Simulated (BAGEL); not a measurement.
# Si3NH9 (trisilylamine): B3LYP/6-31G(d) (density fitting with cc-pvqz-jkfit, spherical functions)

What is the energy change on altering one bond length of Si3NH9 (trisilylamine) at B3LYP/6-31G* (density fitting with cc-pvqz-jkfit, spherical functions)? 

The calculation is run with BAGEL 1.2.2.

2 further runs of the same task are left out: 2 set aside as unsound or not needed.

### Step 1. The system as given

Si3NH9: 13 atoms, total charge 0, spin state singlet. As SMILES, `[SiH3]N([SiH3])[SiH3]`. Geometry: relaxed at PBE0-D4/def2-TZVP.

Bond lengths: Si1–N2 1.735 Å, N2–Si3 1.735 Å, N2–Si4 1.735 Å, Si1–H5 1.488 Å, Si1–H6 1.487 Å, Si1–H7 1.487 Å, Si3–H8 1.487 Å, Si3–H9 1.487 Å, Si3–H10 1.488 Å, Si4–H11 1.487 Å, Si4–H12 1.488 Å, Si4–H13 1.487 Å. Some angles: Si1–N2–Si3 120.0°, Si1–N2–Si4 120.0°, Si3–N2–Si4 120.0°, N2–Si1–H5 107.2°, N2–Si1–H6 111.4°, N2–Si1–H7 111.4°, N2–Si3–H8 111.4°, N2–Si3–H9 111.4°, N2–Si3–H10 107.2°, N2–Si4–H11 111.4°.

### Step 2. A single-point energy at B3LYP/6-31G(d) (density fitting with cc-pvqz-jkfit, spherical functions)

File input.json:

```json
{ "bagel" : [

{
  "title" : "molecule",
  "basis" : "6-31gs.json",
  "df_basis" : "cc-pvqz-jkfit",
  "angstrom" : "true",
  "geometry" : [
    { "atom" : "Si", "xyz" : [   -0.519450,    1.440730,   -0.815850 ] },
    { "atom" : "N", "xyz" : [   -0.000690,   -0.000090,    0.000350 ] },
    { "atom" : "Si", "xyz" : [    0.784860,    0.112060,    1.543580 ] },
    { "atom" : "Si", "xyz" : [   -0.265590,   -1.552910,   -0.727470 ] },
    { "atom" : "H", "xyz" : [   -1.148110,    1.019270,   -2.096710 ] },
    { "atom" : "H", "xyz" : [   -1.512750,    2.195720,   -0.007190 ] },
    { "atom" : "H", "xyz" : [    0.625850,    2.343510,   -1.105390 ] },
    { "atom" : "H", "xyz" : [    0.020170,   -0.607680,    2.596110 ] },
    { "atom" : "H", "xyz" : [    2.158120,   -0.455830,    1.496860 ] },
    { "atom" : "H", "xyz" : [    0.862760,    1.555850,    1.894200 ] },
    { "atom" : "H", "xyz" : [   -1.713780,   -1.813530,   -0.940290 ] },
    { "atom" : "H", "xyz" : [    0.285610,   -2.575110,    0.202450 ] },
    { "atom" : "H", "xyz" : [    0.422990,   -1.661990,   -2.040670 ] }
  ]
},
{ "title" : "ks", "xc_func" : "b3lyp" },
{ "title" : "print", "file" : "orbitals.molden", "orbitals" : "true" }

]}
```

The basis set 6-31G* is read from a file made from the Basis Set Exchange's data (not shown).

Started as:

```console
$ BAGEL_NUM_THREADS=1 BAGEL input.json > input.out
```

What it wrote:

```text
* using 1 threads per process

  ===============================================================
  ===============================================================

  *** Geometry ***

  { "atom" : "Si", "xyz" : [     -0.981618,      2.722585,     -1.541733 ] },
  { "atom" : "N", "xyz" : [     -0.001304,     -0.000170,      0.000661 ] },
  { "atom" : "Si", "xyz" : [      1.483170,      0.211763,      2.916943 ] },
  { "atom" : "Si", "xyz" : [     -0.501892,     -2.934575,     -1.374719 ] },
  { "atom" : "H", "xyz" : [     -2.169613,      1.926141,     -3.962208 ] },
  { "atom" : "H", "xyz" : [     -2.858683,      4.149309,     -0.013587 ] },
  { "atom" : "H", "xyz" : [      1.182685,      4.428592,     -2.088884 ] },
  { "atom" : "H", "xyz" : [      0.038116,     -1.148349,      4.905937 ] },
  { "atom" : "H", "xyz" : [      4.078256,     -0.861394,      2.828655 ] },
  { "atom" : "H", "xyz" : [      1.630380,      2.940130,      3.579519 ] },
  { "atom" : "H", "xyz" : [     -3.238575,     -3.427075,     -1.776891 ] },
  { "atom" : "H", "xyz" : [      0.539725,     -4.866253,      0.382575 ] },
  { "atom" : "H", "xyz" : [      0.799335,     -3.140706,     -3.856307 ] },

  Number of auxiliary basis functions:     1009

  Since a DF basis is specified, we compute 2- and 3-index integrals:
    o Being stored without compression. Storage requirement is 0.060 GB

  Number of basis functions:       86
  Number of electrons      :       58

    * METHOD: MOLECULE                             1.41

  *** Kohn-Sham DFT ***

    * Removing 24393 points whose weight is below 1.00e-10
    * Grid points: 169385

  === Nuclear Repulsion ===
   292.4862625532

       - DIIS with orbital gradients will be used.

  === KS iteration (b3lyp / 6-31gs.json) ===
      0       -860.06379624          0.22087585           0.83
      1       -907.36252258          0.07405598           0.85
      2       -867.12993211          0.20749456           0.83
      3       -903.54978472          0.19169990           0.83
      4       -901.83311573          0.20270221           0.83
      5       -917.57649528          0.14839342           0.84
      6       -916.67130498          0.15460552           0.84
      7       -910.53875213          0.07453902           0.85
      8       -917.56293327          0.11306344           0.83
      9       -917.29861047          0.12685429           0.83
     10       -917.08241201          0.12944553           0.87
     11       -916.06336197          0.13126281           0.84
     12       -917.77825674          0.14688113           0.82
     13       -891.66666642          0.11376013           0.82
     14       -914.82376327          0.08974238           0.87
     15       -928.13294852          0.02841185           0.82
     16       -928.62839976          0.00946977           0.82
     17       -928.66248099          0.00562068           0.83
     18       -928.68393187          0.00167865           0.83
     19       -928.68596417          0.00055744           0.84
     20       -928.68621550          0.00011545           0.82
     21       -928.68622898          0.00002277           0.83
     22       -928.68622931          0.00000808           0.86
     23       -928.68622934          0.00000255           0.86
     24       -928.68622935          0.00000054           0.83
     25       -928.68622935          0.00000011           0.83
     26       -928.68622935          0.00000003           0.87
     27       -928.68622935          0.00000001           0.83
    * SCF iteration converged.

    * Permanent dipole moment:
           (   -0.000307,     0.000137,    -0.000197) a.u.

    * METHOD: KS                                  24.66

    * METHOD: PRINT                                0.02

  ===============================================================
```

Wall time 26 s (1 thread of Arm Neoverse V1, shared host); peak memory 0.73 GiB.

### Step 3. The distorted shape at the same level

File input.json:

```json
{ "bagel" : [

{
  "title" : "molecule",
  "basis" : "6-31gs.json",
  "df_basis" : "cc-pvqz-jkfit",
  "angstrom" : true,
  "geometry" : [
    { "atom" : "Si", "xyz" : [   -0.205140,    1.651447,   -0.175461 ] },
    { "atom" : "N", "xyz" : [    0.313620,    0.210627,    0.640739 ] },
    { "atom" : "Si", "xyz" : [    1.099170,    0.322777,    2.183969 ] },
    { "atom" : "Si", "xyz" : [    0.048720,   -1.342193,   -0.087081 ] },
    { "atom" : "H", "xyz" : [   -1.148110,    1.019270,   -2.096710 ] },
    { "atom" : "H", "xyz" : [   -1.198440,    2.406437,    0.633199 ] },
    { "atom" : "H", "xyz" : [    0.940160,    2.554227,   -0.465001 ] },
    { "atom" : "H", "xyz" : [    0.334480,   -0.396963,    3.236499 ] },
    { "atom" : "H", "xyz" : [    2.472430,   -0.245113,    2.137249 ] },
    { "atom" : "H", "xyz" : [    1.177070,    1.766567,    2.534589 ] },
    { "atom" : "H", "xyz" : [   -1.399470,   -1.602813,   -0.299901 ] },
    { "atom" : "H", "xyz" : [    0.599920,   -2.364393,    0.842839 ] },
    { "atom" : "H", "xyz" : [    0.737300,   -1.451273,   -1.400281 ] }
  ]
},
{ "title" : "ks", "xc_func" : "b3lyp" },
{ "title" : "print", "file" : "orbitals.molden", "orbitals" : true }

]}
```

The basis set 6-31G* is read from a file made from the Basis Set Exchange's data (not shown).

Started as:

```console
$ BAGEL_NUM_THREADS=1 BAGEL input.json > input.out
```

What it wrote:

```text
* using 1 threads per process

  ===============================================================
  ===============================================================

  *** Geometry ***

  { "atom" : "Si", "xyz" : [     -0.387658,      3.120783,     -0.331573 ] },
  { "atom" : "N", "xyz" : [      0.592656,      0.398027,      1.210821 ] },
  { "atom" : "Si", "xyz" : [      2.077130,      0.609960,      4.127103 ] },
  { "atom" : "Si", "xyz" : [      0.092067,     -2.536377,     -0.164559 ] },
  { "atom" : "H", "xyz" : [     -2.169613,      1.926141,     -3.962208 ] },
  { "atom" : "H", "xyz" : [     -2.264723,      4.547507,      1.196573 ] },
  { "atom" : "H", "xyz" : [      1.776645,      4.826789,     -0.878725 ] },
  { "atom" : "H", "xyz" : [      0.632076,     -0.750151,      6.116097 ] },
  { "atom" : "H", "xyz" : [      4.672216,     -0.463196,      4.038815 ] },
  { "atom" : "H", "xyz" : [      2.224340,      3.338328,      4.789679 ] },
  { "atom" : "H", "xyz" : [     -2.644615,     -3.028878,     -0.566731 ] },
  { "atom" : "H", "xyz" : [      1.133684,     -4.468055,      1.592735 ] },
  { "atom" : "H", "xyz" : [      1.393295,     -2.742509,     -2.646148 ] },

  Number of auxiliary basis functions:     1009

  Since a DF basis is specified, we compute 2- and 3-index integrals:
    o Being stored without compression. Storage requirement is 0.060 GB

  Number of basis functions:       86
  Number of electrons      :       58

    * METHOD: MOLECULE                             1.42

  *** Kohn-Sham DFT ***

    * Removing 23866 points whose weight is below 1.00e-10
    * Grid points: 169912

  === Nuclear Repulsion ===
   289.9677993336

       - DIIS with orbital gradients will be used.

  === KS iteration (b3lyp / 6-31gs.json) ===
      0       -859.80365262          0.21895388           0.81
      1       -907.04776746          0.07389074           0.81
      2       -867.33587960          0.20653792           0.81
      3       -903.23716711          0.18619781           0.79
      4       -902.92146173          0.19420014           0.80
      5       -906.81822237          0.18625363           0.80
      6       -913.93087172          0.16167173           0.79
      7       -908.81286539          0.06935922           0.80
      8       -906.80558183          0.15778010           0.82
      9       -907.52375552          0.15701952           0.82
     10       -907.92586801          0.15560851           0.81
     11       -909.67714645          0.14664355           0.83
     12       -909.36717489          0.17163302           0.81
     13       -890.70076914          0.10439016           0.81
     14       -914.77941144          0.09261014           0.82
     15       -923.61970177          0.05555992           0.84
     16       -928.23439736          0.02269177           0.85
     17       -928.53835701          0.01013692           0.84
     18       -928.59900700          0.00389069           0.85
     19       -928.61179377          0.00173616           0.84
     20       -928.61336142          0.00106377           0.85
     21       -928.61440276          0.00014995           0.85
     22       -928.61441580          0.00006630           0.84
     23       -928.61441807          0.00001601           0.84
     24       -928.61441827          0.00000126           0.84
     25       -928.61441827          0.00000068           0.84
     26       -928.61441827          0.00000018           0.84
     27       -928.61441827          0.00000005           0.84
     28       -928.61441827          0.00000001           0.84
     29       -928.61441827          0.00000000           0.83
    * SCF iteration converged.

    * Permanent dipole moment:
           (   -0.228648,    -0.073921,    -0.454660) a.u.

    * METHOD: KS                                  25.92

    * METHOD: PRINT                                0.02

  ===============================================================
```

It took 28 s on 1 thread of Arm Neoverse V1, shared host; peak memory 0.73 GiB.

### Step 4. Summary of results

Level: B3LYP/6-31G* (density fitting with cc-pvqz-jkfit, spherical functions).

| quantity | value |
| --- | --- |
| first shape: total energy | -928.68623 Eh |
| first shape: dipole moment | 0.00 D |
| first shape: HOMO energy | -7.20 eV |
| first shape: LUMO energy | -0.12 eV |
| first shape: HOMO–LUMO gap | 7.08 eV |
| distorted shape: total energy | -928.61442 Eh |
| distorted shape: dipole moment | 1.31 D |
| distorted shape: HOMO energy | -7.43 eV |
| distorted shape: LUMO energy | -1.31 eV |
| distorted shape: HOMO–LUMO gap | 6.12 eV |
| energy change with the Si1–H5 bond stretched from 1.488 to 2.232 Å | 1.954 eV |

**Reading.** With the Si1–H5 bond stretched from 1.488 to 2.232 Å the energy rises by 1.95 eV (189 kJ/mol). The first shape isn't relaxed at this level, so the change isn't measured from a minimum.
